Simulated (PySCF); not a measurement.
# C₃H₈O₂Si: core binding energies at several levels of theory, part 3 of 4

PySCF 2.14.0. Atoms count from 0.

## Step 7: X-ray photoelectron lines: HF, X2C

Job settings and geometry (Å):

```
{"job": {"kind": "xps", "xc": "HF"}, "charge": 0, "multiplicity": 1}
O     -2.995380     0.247380     0.635205
C     -1.985889     0.198135    -0.345017
C     -1.022954    -0.921198    -0.111391
C      0.304923    -0.789535    -0.028201
O      0.937361     0.397204    -0.187011
Si     2.586012     0.659545    -0.019168
H     -2.557566     0.331676     1.488843
H     -2.508238     0.049422    -1.305144
H     -1.431620     1.151520    -0.426083
H     -1.442190    -1.921661     0.029403
H      0.946182    -1.660156     0.167596
H      3.032490     0.272647     1.353185
H      2.786184     2.112506    -0.250036
H      3.343049    -0.148856    -1.021189
```

Method: delta-SCF UKS HF, pcX-2 on the ionised atom, pcseg-1 elsewhere, spin-free X2C.

Standard output:

```text
ground state, core basis on atom 0 (O), 159 functions
  cycle   1  E = -557.43761221  |g| = 7.05e-01
  cycle   2  E = -557.53536818  |g| = 3.86e-01
  cycle   3  E = -557.56192536  |g| = 7.73e-02
  cycle   4  E = -557.56363426  |g| = 1.65e-02
  cycle   5  E = -557.56373762  |g| = 5.95e-03
  cycle   6  E = -557.56374875  |g| = 1.71e-03
  cycle   7  E = -557.56375117  |g| = 8.88e-04
  cycle   8  E = -557.56375158  |g| = 2.89e-04
  E(ground) = -557.56375158 Eh
hole in O 1s of atom 0
  cycle   1  E = -536.99895377  |g| = 2.19e+00
  cycle   2  E = -537.51959206  |g| = 1.15e+00
  cycle   3  E = -537.79672681  |g| = 1.07e-01
  cycle   4  E = -537.80036956  |g| = 2.30e-02
  cycle   5  E = -537.80083371  |g| = 1.25e-02
  cycle   6  E = -537.80102158  |g| = 4.79e-03
  cycle   7  E = -537.80105400  |g| = 1.89e-03
  cycle   8  E = -537.80105904  |g| = 1.06e-03
  cycle   9  E = -537.80106148  |g| = 6.85e-04
  cycle  10  E = -537.80106331  |g| = 5.89e-04
  cycle  11  E = -537.80106533  |g| = 5.22e-04
  cycle  12  E = -537.80106998  |g| = 3.31e-04
  E(ion) = -537.80106998 Eh   <S^2> = 0.7709   hole on atom = 1.000   binding energy = 537.770 eV
ground state, core basis on atom 1 (C), 159 functions
  cycle   1  E = -557.53579743  |g| = 3.73e-02
  cycle   2  E = -557.53596040  |g| = 1.73e-02
  cycle   3  E = -557.53601161  |g| = 3.83e-03
  cycle   4  E = -557.53601495  |g| = 4.68e-04
  E(ground) = -557.53601495 Eh
hole in C 1s of atom 1
  cycle   1  E = -546.25826571  |g| = 1.49e+00
  cycle   2  E = -546.59500230  |g| = 7.96e-01
  cycle   3  E = -546.79749674  |g| = 1.32e-01
  cycle   4  E = -546.80461234  |g| = 3.83e-02
  cycle   5  E = -546.80548997  |g| = 1.85e-02
  cycle   6  E = -546.80607893  |g| = 1.14e-02
  cycle   7  E = -546.80643210  |g| = 5.51e-03
  cycle   8  E = -546.80651487  |g| = 2.97e-03
  cycle   9  E = -546.80654177  |g| = 2.09e-03
  cycle  10  E = -546.80655788  |g| = 1.77e-03
  cycle  11  E = -546.80657712  |g| = 1.52e-03
  cycle  12  E = -546.80660003  |g| = 1.29e-03
  cycle  13  E = -546.80662567  |g| = 9.59e-04
  cycle  14  E = -546.80664088  |g| = 5.87e-04
  cycle  15  E = -546.80664704  |g| = 2.25e-04
  E(ion) = -546.80664704 Eh   <S^2> = 0.8095   hole on atom = 1.000   binding energy = 291.961 eV
ground state, core basis on atom 2 (C), 159 functions
  cycle   1  E = -557.53543040  |g| = 2.87e-02
  cycle   2  E = -557.53553818  |g| = 5.18e-03
  cycle   3  E = -557.53554585  |g| = 2.29e-03
  cycle   4  E = -557.53554721  |g| = 4.99e-04
  E(ground) = -557.53554721 Eh
hole in C 1s of atom 2
  cycle   1  E = -546.30731039  |g| = 1.50e+00
  cycle   2  E = -546.62118027  |g| = 8.78e-01
  cycle   3  E = -546.87352778  |g| = 1.35e-01
  cycle   4  E = -546.88193628  |g| = 4.55e-02
  cycle   5  E = -546.88325187  |g| = 2.20e-02
  cycle   6  E = -546.88424930  |g| = 1.43e-02
  cycle   7  E = -546.88484220  |g| = 9.78e-03
  cycle   8  E = -546.88528615  |g| = 6.89e-03
  cycle   9  E = -546.88557950  |g| = 3.37e-03
  cycle  10  E = -546.88564697  |g| = 1.34e-03
  cycle  11  E = -546.88565408  |g| = 5.49e-04
  cycle  12  E = -546.88565476  |g| = 2.43e-04
  E(ion) = -546.88565476 Eh   <S^2> = 0.8634   hole on atom = 1.000   binding energy = 289.798 eV
ground state, core basis on atom 3 (C), 159 functions
  cycle   1  E = -557.53654542  |g| = 3.08e-02
  cycle   2  E = -557.53666144  |g| = 9.12e-03
  cycle   3  E = -557.53667784  |g| = 4.00e-03
  cycle   4  E = -557.53668173  |g| = 4.36e-04
  E(ground) = -557.53668173 Eh
hole in C 1s of atom 3
  cycle   1  E = -546.22658288  |g| = 1.49e+00
  cycle   2  E = -546.52001991  |g| = 9.14e-01
  cycle   3  E = -546.78963998  |g| = 1.38e-01
  cycle   4  E = -546.79930342  |g| = 4.05e-02
  cycle   5  E = -546.80091677  |g| = 2.47e-02
  cycle   6  E = -546.80262146  |g| = 1.84e-02
  cycle   7  E = -546.80410970  |g| = 1.53e-02
  cycle   8  E = -546.80560110  |g| = 1.26e-02
  cycle   9  E = -546.80695288  |g| = 5.99e-03
  cycle  10  E = -546.80723486  |g| = 1.77e-03
  cycle  11  E = -546.80723938  |g| = 8.61e-04
  cycle  12  E = -546.80724230  |g| = 4.94e-04
  E(ion) = -546.80724230 Eh   <S^2> = 1.0402   hole on atom = 1.000   binding energy = 291.963 eV
ground state, core basis on atom 4 (O), 159 functions
  cycle   1  E = -557.56822231  |g| = 4.05e-02
  cycle   2  E = -557.56840041  |g| = 1.01e-02
  cycle   3  E = -557.56841694  |g| = 5.82e-03
  cycle   4  E = -557.56842278  |g| = 7.69e-04
  cycle   5  E = -557.56842306  |g| = 2.80e-04
  E(ground) = -557.56842306 Eh
hole in O 1s of atom 4
  cycle   1  E = -536.97332276  |g| = 2.21e+00
  cycle   2  E = -537.49158645  |g| = 1.18e+00
  cycle   3  E = -537.79673473  |g| = 1.11e-01
  cycle   4  E = -537.80075158  |g| = 2.80e-02
  cycle   5  E = -537.80120641  |g| = 1.34e-02
  cycle   6  E = -537.80141181  |g| = 5.43e-03
  cycle   7  E = -537.80144545  |g| = 1.74e-03
  cycle   8  E = -537.80145067  |g| = 1.07e-03
  cycle   9  E = -537.80145426  |g| = 9.53e-04
  cycle  10  E = -537.80145795  |g| = 9.17e-04
  cycle  11  E = -537.80146265  |g| = 8.87e-04
  cycle  12  E = -537.80147709  |g| = 7.97e-04
  cycle  13  E = -537.80151610  |g| = 4.51e-04
  cycle  14  E = -537.80152368  |g| = 2.18e-04
  E(ion) = -537.80152368 Eh   <S^2> = 0.7817   hole on atom = 1.000   binding energy = 537.885 eV
ground state, core basis on atom 5 (Si), 170 functions
  cycle   1  E = -557.60597375  |g| = 8.47e-02
  cycle   2  E = -557.60637288  |g| = 3.13e-02
  cycle   3  E = -557.60651773  |g| = 1.17e-02
  cycle   4  E = -557.60654381  |g| = 9.84e-04
  cycle   5  E = -557.60654422  |g| = 3.63e-04
  E(ground) = -557.60654422 Eh
hole in Si 1s of atom 5
  cycle   1  E = -488.62538128  |g| = 4.31e+00
  cycle   2  E = -489.57299260  |g| = 9.90e-01
  cycle   3  E = -489.66089300  |g| = 9.18e-02
  cycle   4  E = -489.66300568  |g| = 3.68e-02
  cycle   5  E = -489.66355000  |g| = 8.36e-03
  cycle   6  E = -489.66361141  |g| = 3.62e-03
  cycle   7  E = -489.66363230  |g| = 1.91e-03
  cycle   8  E = -489.66363990  |g| = 8.12e-04
  cycle   9  E = -489.66364123  |g| = 4.21e-04
  E(ion) = -489.66364123 Eh   <S^2> = 0.7543   hole on atom = 1.000   binding energy = 1848.821 eV
hole in Si 2p of atom 5
  cycle   1  E = -553.34033500  |g| = 1.20e+00
  cycle   2  E = -553.62585337  |g| = 3.79e-01
  cycle   3  E = -553.64939159  |g| = 3.85e-02
  cycle   4  E = -553.65007635  |g| = 2.02e-02
  cycle   5  E = -553.65030724  |g| = 7.42e-03
  cycle   6  E = -553.65038340  |g| = 3.95e-03
  cycle   7  E = -553.65041189  |g| = 1.86e-03
  cycle   8  E = -553.65041907  |g| = 8.51e-04
  cycle   9  E = -553.65042026  |g| = 3.82e-04
  E(ion) = -553.65042026 Eh   <S^2> = 0.7577   hole on atom = 1.002   binding energy = 107.652 eV
  2p3/2 = 107.442 eV   2p1/2 = 108.037 eV
```

It took 45 s on 1 thread of Arm Neoverse V1, shared host; peak memory 0.61 GiB.

Binding energies by hole, beside the orbital energy of the ground state; the difference holds orbital relaxation and, for a density functional, its self-interaction error:

| hole | stands for | environment | ΔSCF (eV; 2p as the shell's mean) | −ε (eV) | ⟨S²⟩ |
| --- | --- | --- | --- | --- | --- |
| O1s on O0 | O0 | alcohol oxygen | 537.77 | 559.6 | 0.771 |
| C1s on C1 | C1 | allylic sp3 CH2 bonded to O | 291.96 | 306.9 | 0.809 |
| C1s on C2 | C2 | β carbon of an enol-ether or enamine type C=C | 289.80 (doubtful) | 305.5 | 0.863 |
| C1s on C3 | C3 | alkene carbon bearing oxygen | 291.96 (doubtful) | 307.8 | 1.040 |
| O1s on O4 | O4 | oxygen bonded to C, Si | 537.88 | 560.4 | 0.782 |
| Si1s on Si5 | Si5 | silicon bonded to O, 3 H | 1848.82 | 1877.1 | 0.754 |
| Si2p on Si5 | Si5 | silicon bonded to O, 3 H | 107.64 | 116.1 | 0.758 |

Doubtful: the ion did not converge, its hole moved, or its ⟨S²⟩ is well above 0.75.

With the spin-orbit splitting: Si5 2p3/2 107.44, 2p1/2 108.04 eV. The table gives each 2p level as the mean over the whole 2p shell (two parts 2p3/2, one part 2p1/2), which differs a little from the single hole in the log.

## Step 8: Core holes by ΔSCF: SCAN, X2C

The job, as its differences from that of step 7:

```diff
@@ -1,2 +1,2 @@
-{"job": {"kind": "xps", "xc": "HF"}, "charge": 0, "multiplicity": 1}
+{"job": {"kind": "xps", "basis": "pcX-1"}, "charge": 0, "multiplicity": 1}
 O     -2.995380     0.247380     0.635205
```

With the program's defaults for keys left out, this is: delta-SCF UKS SCAN, pcX-1 on the ionised atom, pcseg-1 elsewhere, spin-free X2C.

Standard output:

```text
ground state, core basis on atom 0 (O), 138 functions
  cycle   1  E = -559.42185094  |g| = 8.77e-01
  cycle   2  E = -559.13234820  |g| = 1.51e+00
  cycle   3  E = -559.55939955  |g| = 1.50e-01
  cycle   4  E = -559.56294224  |g| = 7.80e-02
  cycle   5  E = -559.56410338  |g| = 3.45e-02
  cycle   6  E = -559.56437774  |g| = 1.21e-02
  cycle   7  E = -559.56441491  |g| = 2.09e-03
  cycle   8  E = -559.56441703  |g| = 1.43e-03
  cycle   9  E = -559.56441591  |g| = 1.77e-04
  E(ground) = -559.60705989 Eh
hole in O 1s of atom 0
  cycle   1  E = -538.98517822  |g| = 2.21e+00
  cycle   2  E = -537.07023997  |g| = 2.62e+00
  cycle   3  E = -539.46271543  |g| = 7.69e-01
  cycle   4  E = -539.57546106  |g| = 6.44e-01
  cycle   5  E = -539.76037960  |g| = 1.98e-01
  cycle   6  E = -539.77523021  |g| = 8.02e-02
  cycle   7  E = -539.77805631  |g| = 2.09e-02
  cycle   8  E = -539.77822339  |g| = 1.02e-02
  cycle   9  E = -539.77827443  |g| = 2.21e-03
  cycle  10  E = -539.77827637  |g| = 5.74e-04
  cycle  11  E = -539.77827809  |g| = 1.95e-04
  E(ion) = -539.82222078 Eh   <S^2> = 0.7619   hole on atom = 1.000   binding energy = 538.373 eV
ground state, core basis on atom 1 (C), 138 functions
  cycle   1  E = -559.56439934  |g| = 3.39e-02
  cycle   2  E = -559.56423766  |g| = 4.11e-02
  cycle   3  E = -559.56460148  |g| = 6.69e-03
  cycle   4  E = -559.56459975  |g| = 6.56e-03
  cycle   5  E = -559.56461231  |g| = 1.16e-03
  cycle   6  E = -559.56461269  |g| = 2.96e-04
  E(ground) = -559.60883333 Eh
hole in C 1s of atom 1
  cycle   1  E = -548.28270122  |g| = 1.50e+00
  cycle   2  E = -546.45082680  |g| = 2.30e+00
  cycle   3  E = -548.62408479  |g| = 6.40e-01
  cycle   4  E = -548.72074197  |g| = 5.03e-01
  cycle   5  E = -548.82928996  |g| = 1.10e-01
  cycle   6  E = -548.83183245  |g| = 8.29e-02
  cycle   7  E = -548.83460809  |g| = 9.76e-03
  cycle   8  E = -548.83467820  |g| = 4.47e-03
  cycle   9  E = -548.83470235  |g| = 3.01e-03
  cycle  10  E = -548.83471218  |g| = 2.02e-03
  cycle  11  E = -548.83471472  |g| = 8.82e-04
  cycle  12  E = -548.83471627  |g| = 4.91e-04
  E(ion) = -548.87790159 Eh   <S^2> = 0.7730   hole on atom = 1.000   binding energy = 292.004 eV
ground state, core basis on atom 2 (C), 138 functions
  cycle   1  E = -559.56519583  |g| = 4.64e-02
  cycle   2  E = -559.56453520  |g| = 6.84e-02
  cycle   3  E = -559.56559582  |g| = 1.71e-02
  cycle   4  E = -559.56566763  |g| = 5.22e-03
  cycle   5  E = -559.56567321  |g| = 1.07e-03
  cycle   6  E = -559.56567539  |g| = 3.79e-04
  E(ground) = -559.61112320 Eh
hole in C 1s of atom 2
  cycle   1  E = -548.33127991  |g| = 1.51e+00
  cycle   2  E = -547.28797208  |g| = 2.03e+00
  cycle   3  E = -548.76018816  |g| = 5.95e-01
  cycle   4  E = -548.83106414  |g| = 4.44e-01
  cycle   5  E = -548.90504149  |g| = 9.42e-02
  cycle   6  E = -548.90769590  |g| = 4.91e-02
  cycle   7  E = -548.90861190  |g| = 7.50e-03
  cycle   8  E = -548.90866068  |g| = 4.88e-03
  cycle   9  E = -548.90868296  |g| = 3.37e-03
  cycle  10  E = -548.90869628  |g| = 1.20e-03
  cycle  11  E = -548.90869860  |g| = 3.80e-04
  E(ion) = -548.95341313 Eh   <S^2> = 0.7871   hole on atom = 1.000   binding energy = 290.011 eV
ground state, core basis on atom 3 (C), 138 functions
  cycle   1  E = -559.56457602  |g| = 5.20e-02
  cycle   2  E = -559.56202715  |g| = 1.09e-01
  cycle   3  E = -559.56517562  |g| = 1.17e-02
  cycle   4  E = -559.56519835  |g| = 6.94e-03
  cycle   5  E = -559.56520691  |g| = 1.39e-03
  cycle   6  E = -559.56520722  |g| = 2.98e-04
  E(ground) = -559.61026245 Eh
hole in C 1s of atom 3
  cycle   1  E = -548.25726644  |g| = 1.51e+00
  cycle   2  E = -545.62476244  |g| = 2.60e+00
  cycle   3  E = -548.52547126  |g| = 8.44e-01
  cycle   4  E = -548.77374928  |g| = 3.82e-01
  cycle   5  E = -548.82015044  |g| = 1.48e-01
  cycle   6  E = -548.82848157  |g| = 5.45e-02
  cycle   7  E = -548.82984853  |g| = 2.38e-02
  cycle   8  E = -548.83015060  |g| = 7.84e-03
  cycle   9  E = -548.83024308  |g| = 4.69e-03
  cycle  10  E = -548.83029252  |g| = 3.06e-03
  cycle  11  E = -548.83031532  |g| = 2.00e-03
  cycle  12  E = -548.83032113  |g| = 6.03e-04
  cycle  13  E = -548.83032191  |g| = 2.45e-04
  E(ion) = -548.87461312 Eh   <S^2> = 0.8164   hole on atom = 1.000   binding energy = 292.132 eV
ground state, core basis on atom 4 (O), 138 functions
  cycle   1  E = -559.56820210  |g| = 3.92e-02
  cycle   2  E = -559.56728350  |g| = 6.73e-02
  cycle   3  E = -559.56844523  |g| = 1.46e-02
  cycle   4  E = -559.56848886  |g| = 7.01e-03
  cycle   5  E = -559.56850090  |g| = 1.61e-03
  cycle   6  E = -559.56850141  |g| = 1.83e-04
  E(ground) = -559.61046326 Eh
hole in O 1s of atom 4
  cycle   1  E = -538.94289391  |g| = 2.23e+00
  cycle   2  E = -536.17255427  |g| = 2.86e+00
  cycle   3  E = -538.83710752  |g| = 1.33e+00
  cycle   4  E = -539.71572867  |g| = 3.76e-01
  cycle   5  E = -539.75543770  |g| = 1.68e-01
  cycle   6  E = -539.76351036  |g| = 1.01e-01
  cycle   7  E = -539.76847763  |g| = 1.04e-02
  cycle   8  E = -539.76852625  |g| = 4.44e-03
  cycle   9  E = -539.76853727  |g| = 1.84e-03
  cycle  10  E = -539.76854324  |g| = 1.11e-03
  cycle  11  E = -539.76854786  |g| = 8.88e-04
  cycle  12  E = -539.76855546  |g| = 5.40e-04
  cycle  13  E = -539.76855757  |g| = 1.95e-04
  E(ion) = -539.81162091 Eh   <S^2> = 0.7640   hole on atom = 1.000   binding energy = 538.754 eV
ground state, core basis on atom 5 (Si), 150 functions
  cycle   1  E = -559.66340397  |g| = 1.84e-01
  cycle   2  E = -559.66336636  |g| = 4.74e-02
  cycle   3  E = -559.66311378  |g| = 5.32e-02
  cycle   4  E = -559.66358165  |g| = 1.37e-02
  cycle   5  E = -559.66361039  |g| = 4.16e-03
  cycle   6  E = -559.66361593  |g| = 4.99e-04
  E(ground) = -559.66707308 Eh
hole in Si 1s of atom 5
  cycle   1  E = -490.69898649  |g| = 4.35e+00
  cycle   2  E = -488.48056156  |g| = 2.66e+00
  cycle   3  E = -479.56147202  |g| = 3.53e+00
  cycle   4  E = -491.50190736  |g| = 6.98e-01
  cycle   5  E = -491.63523506  |g| = 4.99e-01
  cycle   6  E = -491.72463240  |g| = 2.14e-01
  cycle   7  E = -491.74379782  |g| = 7.76e-02
  cycle   8  E = -491.74646774  |g| = 3.72e-02
  cycle   9  E = -491.74706451  |g| = 1.08e-02
  cycle  10  E = -491.74711539  |g| = 2.91e-03
  cycle  11  E = -491.74711950  |g| = 1.20e-03
  cycle  12  E = -491.74712111  |g| = 5.23e-04
  cycle  13  E = -491.74712045  |g| = 1.31e-04
  E(ion) = -491.75855932 Eh   <S^2> = 0.7522   hole on atom = 1.000   binding energy = 1847.885 eV
hole in Si 2p of atom 5
  cycle   1  E = -555.35611462  |g| = 1.23e+00
  cycle   2  E = -553.23005422  |g| = 1.77e+00
  cycle   3  E = -555.08592616  |g| = 1.08e+00
  cycle   4  E = -555.61556054  |g| = 2.93e-01
  cycle   5  E = -555.62835133  |g| = 2.97e-01
  cycle   6  E = -555.66906393  |g| = 6.31e-02
  cycle   7  E = -555.67035218  |g| = 2.42e-02
  cycle   8  E = -555.67057905  |g| = 9.59e-03
  cycle   9  E = -555.67062095  |g| = 2.98e-03
  cycle  10  E = -555.67062502  |g| = 9.13e-04
  cycle  11  E = -555.67062437  |g| = 1.39e-04
  E(ion) = -555.68430034 Eh   <S^2> = 0.7513   hole on atom = 1.003   binding energy = 108.377 eV
  2p3/2 = 108.116 eV   2p1/2 = 108.739 eV
```

Wall time 48 s (1 thread of Arm Neoverse V1, shared host); peak memory 0.52 GiB.

The holes in one table. −ε is the ground-state orbital energy:

| hole | stands for | environment | ΔSCF (eV; 2p as the shell's mean) | −ε (eV) | ⟨S²⟩ |
| --- | --- | --- | --- | --- | --- |
| O1s on O0 | O0 | alcohol oxygen | 538.37 | 516.0 | 0.762 |
| C1s on C1 | C1 | allylic sp3 CH2 bonded to O | 292.00 | 274.6 | 0.773 |
| C1s on C2 | C2 | β carbon of an enol-ether or enamine type C=C | 290.01 | 273.3 | 0.787 |
| C1s on C3 | C3 | alkene carbon bearing oxygen | 292.13 | 275.3 | 0.816 |
| O1s on O4 | O4 | oxygen bonded to C, Si | 538.75 | 517.2 | 0.764 |
| Si1s on Si5 | Si5 | silicon bonded to O, 3 H | 1847.88 | 1794.4 | 0.752 |
| Si2p on Si5 | Si5 | silicon bonded to O, 3 H | 108.32 | 97.2 | 0.751 |

With the spin-orbit splitting: Si5 2p3/2 108.12, 2p1/2 108.74 eV. The table gives each 2p level as the mean over the whole 2p shell (two parts 2p3/2, one part 2p1/2), which differs a little from the single hole in the log.

[end of part 3 of 4]
